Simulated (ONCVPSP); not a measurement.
# Bismuth: generating and testing an ONCV potential

Do these settings give a usable potential? It is generated, then checked for transferability, scattering, ghosts and hardness.

Method: ONCVPSP 4.0.1.1 (patched build), PBE, scalar-relativistic.

## 1. Starting point

Typed settings, in words:

* element: bismuth (Bi, Z = 83)
* type: optimised norm-conserving Vanderbilt (ONCV)
* frozen core: [Xe] 4f14
* valence charge: 15
* reference configuration: 5d10 6s2 6p3
* partial waves: 6s: rc 1.60 bohr, ncon 4, nbas 9, qcut 3.5 1/bohr, 2 projectors, debl 1.6 Ha; 6p: rc 2.40 bohr, ncon 5, nbas 9, qcut 3 1/bohr, 1 projector; 5d: rc 1.85 bohr, ncon 5, nbas 10, qcut 7.6 1/bohr, 2 projectors, debl 3 Ha
* local potential: polynomial inside 1.40 bohr (lpopt 4, dvloc0 0 Ha)
* core correction: Teter function fitted to the true core (icmod 2), fcfact 0.3

## 2. The generation run

Contents of Bi.dat:

```
# ATOM AND REFERENCE CONFIGURATION
# atsym  z   nc   nv     iexc    psfile
  Bi 83.00   12    3        4      upf
#
#   n    l    f
    1    0    2.00
    2    0    2.00
    2    1    6.00
    3    0    2.00
    3    1    6.00
    3    2   10.00
    4    0    2.00
    4    1    6.00
    4    2   10.00
    4    3   14.00
    5    0    2.00
    5    1    6.00
    5    2   10.00
    6    0    2.00
    6    1    3.00
#
# PSEUDOPOTENTIAL AND OPTIMIZATION
# lmax
    2
#
#   l,   rc,      ep,       ncon, nbas, qcut
    0    1.60    0.00    4    9    3.50
    1    2.40    0.00    5    9    3.00
    2    1.85    0.00    5   10    7.60
#
# LOCAL POTENTIAL
# lloc, lpopt,  rc(5),   dvloc0
    4    4    1.40    0.00
#
# VANDERBILT-KLEINMAN-BYLANDER PROJECTORs
# l, nproj, debl
    0    2    1.60
    1    1    0.70
    2    2    3.00
#
# MODEL CORE CHARGE
# icmod, fcfact, rcfact
    2    0.30    0.65
#
# LOG DERIVATIVE ANALYSIS
# epsh1, epsh2, depsh
   -2.00    5.00    0.02
#
# OUTPUT GRID
# rlmax, drl
    6.00    0.01
#
# TEST CONFIGURATIONS
# ncnf
    4
# nvcnf
#   n    l    f
    3
    5    2   10.00
    6    0    2.00
    6    1    2.00
#
    3
    5    2   10.00
    6    0    2.00
    6    1    1.00
#
    3
    5    2   10.00
    6    0    2.00
    6    1    0.00
#
    3
    5    2    9.00
    6    0    2.00
    6    1    3.00
#
```

Started as:

```
$ oncvpsp.x < Bi.dat > Bi.out
```

What the program wrote to Bi.out (without the consistency checks and plot data):

```text
ONCVPSP  (Optimized Norm-Conservinng Vanderbilt PSeudopotential)
scalar-relativistic version 4.0.1.1, modified

#   n    l    f        energy (Ha)
    1    0    2.00    -3.3327542E+03
    2    0    2.00    -5.9879428E+02
    2    1    6.00    -5.1208138E+02
    3    0    2.00    -1.4454215E+02
    3    1    6.00    -1.1977608E+02
    3    2   10.00    -9.4941820E+01
    4    0    2.00    -3.3177485E+01
    4    1    6.00    -2.5065335E+01
    4    2   10.00    -1.5804416E+01
    4    3   14.00    -5.6076719E+00
    5    0    2.00    -5.7986858E+00
    5    1    6.00    -3.5227282E+00
    5    2   10.00    -9.9525491E-01
    6    0    2.00    -5.3201880E-01
    6    1    3.00    -1.6798113E-01

Reference configufation results
  iterations    22
  all-electron total energy (Ha)   -2.15307709D+04

Begin loop to  construct optimized pseudo wave functions
and semi-local pseudopoentials for all angular momenta

   Wellstate for l =  0  n =  7
     eigenvalue =   1.0680
     asymptotic potential =   1.5680
     half-point radius =  3.1584

Calculating optimized projector #   1

 for l=   0

    Fraction of norm inside rc  0.208056
    Optimizing pswf for qcut=   3.51 a_B^-1,  ecut=   6.14 Ha
    Residual kinetic energy error=  3.81D-03 Ha

    Energy error per electron        Cutoff
         Ha          eV             Ha
         0.01000     0.27211        4.95
         0.00100     0.02721       46.40
         0.00010     0.00272       92.60
         0.00001     0.00027      125.20

Calculating optimized projector #   2

 for l=   0

    Fraction of norm inside rc  0.135230
    Optimizing pswf for qcut=   3.51 a_B^-1,  ecut=   6.14 Ha
    Residual kinetic energy error=  1.74D-02 Ha

    Energy error per electron        Cutoff
         Ha          eV             Ha
         0.01000     0.27211        6.53
         0.00100     0.02721        8.61
         0.00010     0.00272       38.94
         0.00001     0.00027      117.33

Calculating optimized projector #   1

 for l=   1

    Fraction of norm inside rc  0.319002
    Optimizing pswf for qcut=   3.00 a_B^-1,  ecut=   4.49 Ha
    Residual kinetic energy error=  2.73D-03 Ha

    Energy error per electron        Cutoff
         Ha          eV             Ha
         0.01000     0.27211        1.83
         0.00100     0.02721        6.84
         0.00010     0.00272       34.29
         0.00001     0.00027       43.00

   Wellstate for l =  2  n =  7
     eigenvalue =   2.0047
     asymptotic potential =   2.5047
     half-point radius =  3.6348

Calculating optimized projector #   1

 for l=   2

    Fraction of norm inside rc  0.900163
    Optimizing pswf for qcut=   7.59 a_B^-1,  ecut=  28.81 Ha
    Residual kinetic energy error=  3.34D-05 Ha

    Energy error per electron        Cutoff
         Ha          eV             Ha
         0.01000     0.27211       19.64
         0.00100     0.02721       23.76
         0.00010     0.00272       27.10
         0.00001     0.00027       50.19

Calculating optimized projector #   2

 for l=   2

    Fraction of norm inside rc  0.130352
    Optimizing pswf for qcut=   7.59 a_B^-1,  ecut=  28.81 Ha
    Residual kinetic energy error=  5.00D-05 Ha

    Energy error per electron        Cutoff
         Ha          eV             Ha
         0.01000     0.27211       18.97
         0.00100     0.02721       23.76
         0.00010     0.00272       27.65
         0.00001     0.00027       41.11

Construct Vanderbilt / Kleinmman-Bylander projectors

B matrix Hermiticity error, ll=   0
   1   2    1.6376E-04

  Orthonormal projector coefficients  1.5721E+01  4.4644E+00

B matrix Hermiticity error, ll=   2
   1   2   -4.5761E-04

  Orthonormal projector coefficients -1.1440E+00 -4.0117E-01

Model core correction analysis
  based on d2Exc/dn_idn_j

d2excae - all-electron derivatives

   -2.035806D-02   -8.588053D-03   -3.337406D-03
   -8.587696D-03   -2.269409D-02   -1.676954D-02
   -3.337162D-03   -1.676871D-02   -2.103657D-02

d2excps - pseudofunction derivatives with no core correction

   -3.098252D-02   -1.063011D-02   -3.978880D-03
   -1.062969D-02   -2.345699D-02   -1.717542D-02
   -3.978645D-03   -1.717471D-02   -2.116835D-02

rms 2nd derivative error    3.696405E-03

amplitude prefactor, scale prefactor
    3.8245    1.4049

d2excps - pseudofunction derivatives with core correction

   -2.192778D-02   -9.690514D-03   -3.781445D-03
   -9.690189D-03   -2.291634D-02   -1.701868D-02
   -3.781221D-03   -1.701779D-02   -2.110754D-02

rms 2nd derivative error    7.794453E-04

Pseudoatom total energy  -71.239424

Diagnostic tests using Vanderbilt-Kleinman-Bylander pseudopotentials
  1 or more projectors used as specified by nproj input data

   l    rcore       rmatch      e in        delta e   norm test  slope test

   0   1.6013109   1.6499302  -0.5320188   0.0000021   1.0000527   1.0000327
run_diag: lschvkbbe ERROR   2   1   0  60  1.06798120E+00  9.11183077E-01
   0   1.6013109   1.6499302   1.0679812  -0.1567981   0.1281164   0.1550771

   1   2.4051288   2.4781538  -0.1679811  -0.0000002   1.0000009   1.0001040

   2   1.8596241   1.9160863  -0.9952549  -0.0000178   1.0002064   1.0002083
   2   1.8596241   1.9160863   2.0047451   0.0000368   1.0001974   1.0001974

 Testing for bound ghosts
   n   l    E NL Schr. Eq   E Basis Diag.   E Cutoff

       0                       -2.207098    134.86  WARNING - GHOST(-)
   1   0       -0.532017       -0.522222    134.86

   2   1       -0.167981       -0.163785     52.02

   3   2       -0.995273       -0.995259    160.71

 Testing for highly-localized positive-energy ghosts
       l    <radius>/rc     E Basis Diag.   E Cutoff

       0        0.977279       13.742058    134.86  WARNING - GHOST(+)

       1        0.364162        0.006746     52.02  WARNING - GHOST(+)

Test configuration 0

   n   l     f        eae           eps        diff
   1   0  2.0000-3332.75421798
   2   0  2.0000 -598.79428078
   2   1  6.0000 -512.08138403
   3   0  2.0000 -144.54214705
   3   1  6.0000 -119.77607724
   3   2 10.0000  -94.94182022
   4   0  2.0000  -33.17748489
   4   1  6.0000  -25.06533529
   4   2 10.0000  -15.80441584
   4   3 14.0000   -5.60767186
   5   0  2.0000   -5.79868576
   5   1  6.0000   -3.52272823
   5   2 10.0000   -0.99525491   -0.99527273   -1.78D-05
   6   0  2.0000   -0.53201880   -0.53201671    2.09D-06
   6   1  3.0000   -0.16798113   -0.16798132   -1.91D-07

    Total energies and differences
      AE_ref= -2.15307709D+04  AE_tst= -2.15307709D+04  dif=  0.00D+00
      PS_ref= -7.12394238D+01  PS_tst= -7.12394238D+01  dif= -2.98D-13
      PSP excitation error=  2.98D-13

Test configuration 1

   n   l     f        eae           eps        diff
   1   0  2.0000-3333.05543613
   2   0  2.0000 -599.09456519
   2   1  6.0000 -512.38174460
   3   0  2.0000 -144.84215052
   3   1  6.0000 -120.07608831
   3   2 10.0000  -95.24180094
   4   0  2.0000  -33.47732570
   4   1  6.0000  -25.36515734
   4   2 10.0000  -16.10420016
   4   3 14.0000   -5.90741012
   5   0  2.0000   -6.09791913
   5   1  6.0000   -3.82194559
   5   2 10.0000   -1.29325378   -1.28557461    7.68D-03
   6   0  2.0000   -0.81253368   -0.80969702    2.84D-03
   6   1  2.0000   -0.42038539   -0.41904549    1.34D-03

    Total energies and differences
      AE_ref= -2.15307709D+04  AE_tst= -2.15304800D+04  dif=  2.91D-01
      PS_ref= -7.12394238D+01  PS_tst= -7.09490770D+01  dif=  2.90D-01
      PSP excitation error=  4.56D-04

Test configuration 2

   n   l     f        eae           eps        diff
   1   0  2.0000-3333.40610918
   2   0  2.0000 -599.44336830
   2   1  6.0000 -512.73069052
   3   0  2.0000 -145.19035973
   3   1  6.0000 -120.42431021
   3   2 10.0000  -95.58997175
   4   0  2.0000  -33.82515042
   4   1  6.0000  -25.71293290
   4   2 10.0000  -16.45189017
   4   3 14.0000   -6.25499593
   5   0  2.0000   -6.44427639
   5   1  6.0000   -4.16807317
   5   2 10.0000   -1.63658387   -1.61714830    1.94D-02
   6   0  2.0000   -1.12842244   -1.12108355    7.34D-03
   6   1  1.0000   -0.70538934   -0.70296820    2.42D-03

    Total energies and differences
      AE_ref= -2.15307709D+04  AE_tst= -2.15299197D+04  dif=  8.51D-01
      PS_ref= -7.12394238D+01  PS_tst= -7.03905582D+01  dif=  8.49D-01
      PSP excitation error=  2.27D-03

Test configuration 3

   n   l     f        eae           eps        diff
   1   0  2.0000-3333.79630808
   2   0  2.0000 -599.83066026
   2   1  6.0000 -513.11819751
   3   0  2.0000 -145.57669255
   3   1  6.0000 -120.81066066
   3   2 10.0000  -95.97625210
   4   0  2.0000  -34.21082918
   4   1  6.0000  -26.09852509
   4   2 10.0000  -16.83734096
   4   3 14.0000   -6.64027407
   5   0  2.0000   -6.82744064
   5   1  6.0000   -4.55066436
   5   2 10.0000   -2.01443891   -2.00882334    5.62D-03
   6   0  2.0000   -1.46991859   -1.46969059    2.28D-04

    Total energies and differences
      AE_ref= -2.15307709D+04  AE_tst= -2.15290619D+04  dif=  1.71D+00
      PS_ref= -7.12394238D+01  PS_tst= -6.95295076D+01  dif=  1.71D+00
      PSP excitation error= -9.46D-04

Test configuration 4

psatom: WARNING lschvkbb convergence error n,l,iter=   3   2  18
ea(ii),et,emin,emax -1.262835E+00 -1.389119E+00 -1.389119E+00 -1.389119E+00
run_config: WARNING for fully non-local PS atom, stg. 2
 WARNING no output for configuration 5
```

It took 6.2 s on 1 thread of Neoverse-N1, shared host.

Partial waves on a coarse radial grid (AE all-electron, PS pseudo):

```csv
r (bohr),6p AE,6p PS
0.120,-0.1243,0.0029
0.240,0.1079,0.0109
0.360,0.1569,0.0228
0.480,-0.0298,0.0384
0.600,-0.2074,0.0591
0.720,-0.2841,0.0865
0.840,-0.2644,0.1207
0.960,-0.1812,0.1600
1.080,-0.0659,0.2023
1.200,0.0583,0.2468
1.320,0.1777,0.2947
1.440,0.2847,0.3474
1.560,0.3763,0.4042
1.680,0.4519,0.4615
1.800,0.5120,0.5143
1.920,0.5581,0.5584
2.040,0.5919,0.5919
2.160,0.6150,0.6150
2.280,0.6290,0.6290
2.400,0.6352,0.6352
2.520,0.6352,0.6352
2.640,0.6299,0.6299
2.760,0.6204,0.6204
2.880,0.6075,0.6075
3.000,0.5919,0.5919
3.120,0.5743,0.5743
```

Densities times 4π (e/bohr³); a dash where the program caps the true core:

```csv
r (bohr),pseudo valence,true core,model core
0.120,0.04261,–,38.88
0.360,2.124,–,32.55
0.600,8.312,–,22.68
0.840,11.85,25.15,12.96
1.080,9.307,7.764,5.926
1.320,5.207,2.134,2.073
1.560,2.734,0.5436,0.5085
1.800,1.547,0.1339,0.07073
2.040,0.937,0.03267,0.002247
2.280,0.596,0.00796,0.0005707
2.520,0.3918,0.001948,0.0005917
2.760,0.2631,0.0004789,4.461e-05
3.000,0.1792,0.0001185,2.108e-05
```

## 3. The configuration tests of the same run

1 test gave no usable energy difference (5d9 6s2 6p3).

The tests as a table, with energies relative to 5d10 6s2 6p3.

| valence configuration | charge | ΔE all-electron (eV) | error AE − PS (meV) |
| --- | --- | --- | --- |
| 5d10 6s2 6p2 | +1 | 7.913 | +12 |
| 5d10 6s2 6p1 | +2 | 23.161 | +62 |
| 5d10 6s2 6p0 | +3 | 46.503 | -26 |

## 4. Scattering by logarithmic derivatives

Taken from the files of the generation run. The phase is arctan(r·R′/R) of the radial function R, unwrapped, with energies in Ha. A pole is an energy at which the radial function vanishes at the test radius. The pseudo phase is shifted by a multiple of π to meet the all-electron one at the reference energy. Levels narrower than the energy grid can be missing from the poles. The last column is the largest difference on the grid between −0.5 and +0.5 Ha.

| channel | radius (bohr) | reference (Ha) | poles AE | poles PS | window around the reference with phases within 0.05 rad (Ha) | largest difference near zero (rad) |
| --- | --- | --- | --- | --- | --- | --- |
| s | 1.62 | -0.53 | 4.62 | 4.87 | above -1.8 | 0.001 |
| p | 2.43 | -0.17 | 1.27 | 0.00, 1.42 | below 0.0 | 3.113 |
| d | 1.88 | -1.00 | -0.56 | -0.56 | the whole range | 0.000 |

Phases (rad) along the scan:

```csv
E (Ha),p AE,p PS,d AE,d PS
-1.98,1.262,1.252,0.961,0.961
-1.62,1.200,1.188,0.516,0.516
-1.26,1.095,1.079,-0.746,-0.746
-0.90,0.876,0.849,-1.373,-1.373
-0.54,0.280,0.244,-1.579,-1.579
-0.18,-0.741,-0.741,-1.691,-1.692
0.18,-1.214,-4.319,-1.781,-1.781
0.54,-1.401,-4.516,-1.873,-1.873
0.90,-1.501,-4.619,-1.991,-1.991
1.26,-1.570,-4.687,-2.174,-2.174
1.62,-1.627,-4.742,-2.511,-2.511
1.98,-1.686,-4.794,-3.124,-3.123
2.34,-1.759,-4.856,-3.768,-3.768
2.70,-1.877,-4.948,-4.133,-4.133
3.06,-2.143,-5.137,-4.322,-4.322
3.42,-3.038,-5.803,-4.433,-4.433
3.78,-4.071,-7.140,-4.505,-4.505
4.14,-4.380,-7.533,-4.557,-4.557
4.50,-4.503,-7.667,-4.596,-4.596
4.86,-4.569,-7.736,-4.628,-4.628
```

## 5. Convergence and ghost test

Read off the output, the cutoffs (Ha) at which the residual kinetic energy of the hardest occupied pseudo-wave falls to 1 and 0.1 mHa per electron: 46 Ha and 93 Ha.

The program's own ghost test: GHOST(-) flagged for s at -60.1 eV; GHOST(+) flagged for s at 373.9 eV, p at 0.18 eV.

Cutoff (Ha) at which the first wave of each channel reaches a given error (Ha per electron):

```csv
error,s,p,d
1.0e-02,4.9,1.8,19.6
3.2e-03,7.7,4.2,21.8
1.0e-03,46.4,6.8,23.8
3.2e-04,84.0,18.4,25.5
1.0e-04,92.6,34.3,27.1
3.2e-05,101.3,39.7,30.2
1.0e-05,125.2,43.0,50.2
```

## 6. Summary of results

| quantity | value |
| --- | --- |
| cutoffs for 1 and 0.1 mHa per electron, occupied waves | 46 Ha and 93 Ha |
| bound ghosts | s at -60.06 eV |
| GHOST(+) flags | s at 374 eV, p at 0 eV |
| largest test error (AE − PS) | +62 meV, for 5d10 6s2 6p1 (1 test unsolved) |
| largest phase difference near zero energy, channels read | 3.113 rad |
| rms error of d²Exc/dn², without and with the model core | 3.70 and 0.78 mHa |

It has a bound ghost (s), a state that the atom doesn't have, and that rules the file out. The worst unpolarised test, 5d10 6s2 6p1, is off by 62 meV on 23.2 eV; by total energies transferability rates as fair where solved. Of the tests 1 gave no usable energy difference, which is a warning in itself. It counts as hard, with 46 Ha needed at the looser tolerance. At the looser tolerance the 6s wave is the slowest; 5d needs 24 Ha. Near zero energy the largest phase difference among the channels read is 3.11 rad, in the p channel. A step near π is an extra or missing state, not a misfit of shape. The pseudo curves have a pole with no partner nearby in the atom's: p at 0.00 Ha. At positive energy that is a spurious or a displaced resonance. The program also flags highly localised states, GHOST(+) (s, p).
